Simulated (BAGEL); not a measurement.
# A workflow on CH5AlO2 (SMILES C[Al](O)O)

Aim: a single-point energy (HF/cc-pVDZ), then the energy (NEVPT2(2,2)/cc-pVDZ), then the energy (CASPT2(2,2)/cc-pVDZ) of CH5AlO2. 

The results are computed with BAGEL 1.2.2.

1 further run of the same task is left out (set aside as unsound or not needed).

## (1) Starting point

CH5AlO2 has 9 atoms, charge 0, and is taken as a singlet. SMILES: `C[Al](O)O`. At this shape a bond of the SMILES string is far longer than usual.

Bond lengths: C1–Al2 1.933 Å, Al2–O3 1.698 Å, Al2–O4 1.698 Å, C1–H5 1.093 Å, C1–H7 1.094 Å, O3–H8 0.954 Å, O4–H9 0.955 Å. Angles: C1–Al2–O3 118.6°, C1–Al2–O4 119.1°, O3–Al2–O4 122.3°, Al2–C1–H5 111.1°, Al2–C1–H7 110.8°, Al2–O3–H8 125.6°, Al2–O4–H9 125.4°, H5–C1–H7 106.8°.

## (2) The energy at HF/cc-pVDZ (density fitting with svp-jkfit) (run 1)

calc.json reads:

```json
{ "bagel": [

{
  "title": "molecule",
  "basis": "cc-pvdz.json",
  "df_basis": "svp-jkfit",
  "angstrom": "false",
  "geometry": [
    { "atom": "C", "xyz": [  2.52246879, -0.46637118, -2.73766702 ] },
    { "atom": "Al", "xyz": [  2.56748207, -3.13604397, -0.24375766 ] },
    { "atom": "O", "xyz": [  4.37978611, -5.72489317, -0.79621910 ] },
    { "atom": "O", "xyz": [  0.80540694, -2.81222050,  2.41794048 ] },
    { "atom": "H", "xyz": [  2.14100868, -1.21748062, -4.62401054 ] },
    { "atom": "H", "xyz": [ -1.47521470,  3.52152353, -1.51884848 ] },
    { "atom": "H", "xyz": [  4.35729837,  0.48109970, -2.83330606 ] },
    { "atom": "H", "xyz": [  4.55097640, -7.14114841,  0.30745655 ] },
    { "atom": "H", "xyz": [  0.71016475, -4.01351940,  3.76025074 ] }
  ]
},
{
  "title": "hf"
},
{
  "title": "print",
  "file": "orbitals.molden",
  "orbitals": "true"
}

]}
```

The basis set cc-pVDZ is read from a file made from the Basis Set Exchange's data (not shown).

The run is started by

```bash
BAGEL_NUM_THREADS=1 BAGEL calc.json > calc.out
```

The program printed:

```text
* using 1 threads per process

  ===============================================================
  ===============================================================

  *** Geometry ***

  { "atom" : "C", "xyz" : [      2.522469,     -0.466371,     -2.737667 ] },
  { "atom" : "Al", "xyz" : [      2.567482,     -3.136044,     -0.243758 ] },
  { "atom" : "O", "xyz" : [      4.379786,     -5.724893,     -0.796219 ] },
  { "atom" : "O", "xyz" : [      0.805407,     -2.812221,      2.417940 ] },
  { "atom" : "H", "xyz" : [      2.141009,     -1.217481,     -4.624011 ] },
  { "atom" : "H", "xyz" : [     -1.475215,      3.521524,     -1.518848 ] },
  { "atom" : "H", "xyz" : [      4.357298,      0.481100,     -2.833306 ] },
  { "atom" : "H", "xyz" : [      4.550976,     -7.141148,      0.307457 ] },
  { "atom" : "H", "xyz" : [      0.710165,     -4.013519,      3.760251 ] },

  Number of auxiliary basis functions:      447

  Since a DF basis is specified, we compute 2- and 3-index integrals:
    o Being stored without compression. Storage requirement is 0.026 GB

  Number of basis functions:       85
  Number of electrons      :       40

    * METHOD: MOLECULE                             0.12

  *** RHF ***

  === Nuclear Repulsion ===
   154.4392138280

      * DIIS with orbital gradients will be used.

  === RHF iteration (cc-pvdz.json) ===
      0       -431.68266820          0.02454394           0.03
      1       -431.85090574          0.02406633           0.03
      2       -432.26731490          0.00316279           0.03
      3       -432.27433605          0.00256334           0.03
      4       -432.27919434          0.00029943           0.03
      5       -432.27939355          0.00012468           0.03
      6       -432.27942408          0.00005920           0.03
      7       -432.27942968          0.00003011           0.03
      8       -432.27943100          0.00001443           0.03
      9       -432.27943142          0.00000720           0.03
     10       -432.27943149          0.00000392           0.03
     11       -432.27943151          0.00000146           0.03
     12       -432.27943151          0.00000060           0.03
     13       -432.27943152          0.00000028           0.03
     14       -432.27943152          0.00000016           0.03
     15       -432.27943152          0.00000008           0.03
     16       -432.27943152          0.00000005           0.03
     17       -432.27943152          0.00000003           0.03
     18       -432.27943152          0.00000001           0.03
     19       -432.27943152          0.00000001           0.03
    * SCF iteration converged.

    * Permanent dipole moment:
           (   -1.069400,     1.637966,    -0.230975) a.u.

    * METHOD: HF                                   0.63

    * METHOD: PRINT                                0.01

  ===============================================================
```

Wall time 0.92 s (1 thread of AMD EPYC 9R45 (Zen 5), shared host); peak memory 0.15 GiB.

## (3) The energy at NEVPT2(2,2)/cc-pVDZ (density fitting with svp-jkfit) (run 2)

input.json reads:

```json
{ "bagel": [

{
  "title": "molecule",
  "basis": "cc-pvdz.json",
  "df_basis": "svp-jkfit",
  "geometry": [
    { "atom": "C", "xyz": [  2.52246879, -0.46637118, -2.73766702 ] },
    { "atom": "Al", "xyz": [  2.56748207, -3.13604397, -0.24375766 ] },
    { "atom": "O", "xyz": [  4.37978611, -5.72489317, -0.79621910 ] },
    { "atom": "O", "xyz": [  0.80540694, -2.81222050,  2.41794048 ] },
    { "atom": "H", "xyz": [  2.14100868, -1.21748062, -4.62401054 ] },
    { "atom": "H", "xyz": [ -1.47521470,  3.52152353, -1.51884848 ] },
    { "atom": "H", "xyz": [  4.35729837,  0.48109970, -2.83330606 ] },
    { "atom": "H", "xyz": [  4.55097640, -7.14114841,  0.30745655 ] },
    { "atom": "H", "xyz": [  0.71016475, -4.01351940,  3.76025074 ] }
  ]
},
{
  "title": "hf"
},
{
  "title": "casscf",
  "nstate": 1,
  "nact": 2,
  "nclosed": 19,
  "active": [20, 21],
  "maxiter": 200,
  "natocc": true
},
{
  "title": "nevpt2",
  "nstate": 1,
  "nact": 2,
  "nclosed": 19,
  "active": [20, 21],
  "maxiter": 200,
  "natocc": true,
  "ncore": 8
},
{
  "title": "print",
  "file": "orbitals.molden",
  "orbitals": true
}

]}
```

The basis set cc-pVDZ is read from a file made from the Basis Set Exchange's data (not shown).

The run is started by

```bash
BAGEL_NUM_THREADS=1 BAGEL input.json > input.out
```

The program printed:

```text
* using 1 threads per process

  ===============================================================
  ===============================================================

  *** Geometry ***

  { "atom" : "C", "xyz" : [      2.522469,     -0.466371,     -2.737667 ] },
  { "atom" : "Al", "xyz" : [      2.567482,     -3.136044,     -0.243758 ] },
  { "atom" : "O", "xyz" : [      4.379786,     -5.724893,     -0.796219 ] },
[... 5 lines of this table left out ...]
  { "atom" : "H", "xyz" : [      0.710165,     -4.013519,      3.760251 ] },

  Number of auxiliary basis functions:      447

  Since a DF basis is specified, we compute 2- and 3-index integrals:
    o Being stored without compression. Storage requirement is 0.026 GB

[... 18 lines left out ...]
    * SCF iteration converged.
[... 1 line left out ...]
    * Permanent dipole moment:
[... 27 lines left out ...]
    * Second-order optimization converged. *
[... 1 line left out ...]
     guess   0:   closed 1.                   open ..

  === FCI iteration ===

      0  0      -432.25648959     9.99e-02      0.00
      1  0      -432.40390473     1.50e-02      0.00
      2  0 *    -432.40621547     3.43e-16      0.00

     * ci vector, state   0, <S^2> = 0.0000
       2.     0.7982815964
       .2    -0.6022843953

    * METHOD: CASSCF                               1.35

    * freezing 8 orbitals

  === DF-NEVPT2 calculation ===

    * 3-index integral transformation done
    * assembly done

      NEVPT2 correlation energy:   -0.5560385974      0.10

          (+0)     -0.5136646793
          (+0)'    -0.0068177017
          (+1)     -0.0062410432
          (+1)'    -0.0000000000
          (+2)     -0.0000620159
          (-1)     -0.0290574229
          (-1)'     0.0000000000
          (-2)     -0.0001957343

      NEVPT2 total energy:       -432.9622540698

    * METHOD: NEVPT2                               0.16

    * METHOD: PRINT                                0.01

  ===============================================================
```

Wall time 2.4 s (1 thread of AMD EPYC 9R45 (Zen 5), shared host); peak memory 0.15 GiB.

## (4) The energy at CASPT2(2,2)/cc-pVDZ (density fitting with svp-jkfit) (run 3)

caspt2.json reads:

```json
{ "bagel" : [

{
  "title" : "molecule",
  "basis" : "cc-pvdz.json",
  "df_basis" : "svp-jkfit",
  "angstrom" : "false",
  "geometry" : [
    { "atom" : "C", "xyz" : [     2.52246879,    -0.46637118,    -2.73766702 ] },
    { "atom" : "Al", "xyz" : [     2.56748207,    -3.13604397,    -0.24375766 ] },
    { "atom" : "O", "xyz" : [     4.37978611,    -5.72489317,    -0.79621910 ] },
    { "atom" : "O", "xyz" : [     0.80540694,    -2.81222050,     2.41794048 ] },
    { "atom" : "H", "xyz" : [     2.14100868,    -1.21748062,    -4.62401054 ] },
    { "atom" : "H", "xyz" : [    -1.47521470,     3.52152353,    -1.51884848 ] },
    { "atom" : "H", "xyz" : [     4.35729837,     0.48109970,    -2.83330606 ] },
    { "atom" : "H", "xyz" : [     4.55097640,    -7.14114841,     0.30745655 ] },
    { "atom" : "H", "xyz" : [     0.71016475,    -4.01351940,     3.76025074 ] }
  ]
},

{
  "title" : "hf"
},

{
  "title" : "casscf",
  "nstate" : 1,
  "nact" : 2,
  "nclosed" : 19,
  "nspin" : 0,
  "active" : [20, 21],
  "maxiter" : 200,
  "natocc" : "true"
},

{
  "title" : "print",
  "file" : "orbitals.molden",
  "orbitals" : "true"
},

{
  "title" : "smith",
  "method" : "caspt2",
  "ms" : "true",
  "xms" : "true",
  "sssr" : "true",
  "shift" : 0.2,
  "shift_imag" : "true",
  "ncore" : 8
}

]}
```

The basis set cc-pVDZ is read from a file made from the Basis Set Exchange's data (not shown).

The run is started by

```bash
BAGEL_NUM_THREADS=1 BAGEL caspt2.json > caspt2.out
```

The program printed:

```text
* using 1 threads per process

  ===============================================================
  ===============================================================

  *** Geometry ***

  { "atom" : "C", "xyz" : [      2.522469,     -0.466371,     -2.737667 ] },
  { "atom" : "Al", "xyz" : [      2.567482,     -3.136044,     -0.243758 ] },
  { "atom" : "O", "xyz" : [      4.379786,     -5.724893,     -0.796219 ] },
[... 5 lines of this table left out ...]
  { "atom" : "H", "xyz" : [      0.710165,     -4.013519,      3.760251 ] },

  Number of auxiliary basis functions:      447

  Since a DF basis is specified, we compute 2- and 3-index integrals:
    o Being stored without compression. Storage requirement is 0.026 GB

[... 18 lines left out ...]
    * SCF iteration converged.
[... 1 line left out ...]
    * Permanent dipole moment:
[... 27 lines left out ...]
    * Second-order optimization converged. *
[... 9 lines left out ...]
     * ci vector, state   0, <S^2> = 0.0000
[... 16 lines left out ...]
    * Zeroth order energy : state  0       -0.3289889154
[... 4 lines left out ...]
       #      aibj      arbs      arbi      airj      risj      airs      arst      rist         Etot      error   time
[... 2 lines left out ...]
       0  -0.51173  -0.00026  -0.03205  -0.00697  -0.00010  -0.00697  -0.00000  -0.00000   -0.5580757  0.0004069   0.05
       1  -0.51173  -0.00026  -0.03209  -0.00697  -0.00011  -0.00702  -0.00000  -0.00000   -0.5581775  0.0000426   0.04
       2  -0.51173  -0.00026  -0.03209  -0.00697  -0.00011  -0.00702  -0.00000  -0.00000   -0.5581787  0.0000040   0.04
       3  -0.51173  -0.00026  -0.03209  -0.00697  -0.00011  -0.00702  -0.00000  -0.00000   -0.5581788  0.0000006   0.04

      ------------------------------------------------------------------------------------------------------------------

    * CASPT2 energy : state  0     -432.9669297014
        w/o shift correction       -432.9643942230
        reference weight              0.8555128967

    * METHOD: SMITH                                0.29

  ===============================================================
```

Wall time 2.5 s (1 thread of AMD EPYC 9R45 (Zen 5), shared host); peak memory 0.17 GiB.

## (5) Outcome

| quantity | value |
| --- | --- |
| run 1, HF/cc-pVDZ: total energy | -432.27943 Eh |
| run 1, HF/cc-pVDZ: dipole moment | 5.01 D |
| run 1, HF/cc-pVDZ: HOMO energy | -7.54 eV |
| run 1, HF/cc-pVDZ: LUMO energy | -1.05 eV |
| run 1, HF/cc-pVDZ: HOMO–LUMO gap | 6.49 eV |
| run 2, NEVPT2(2,2)/cc-pVDZ: total energy | -432.96225 Eh |
| run 3, CASPT2(2,2)/cc-pVDZ: total energy | -432.96693 Eh |
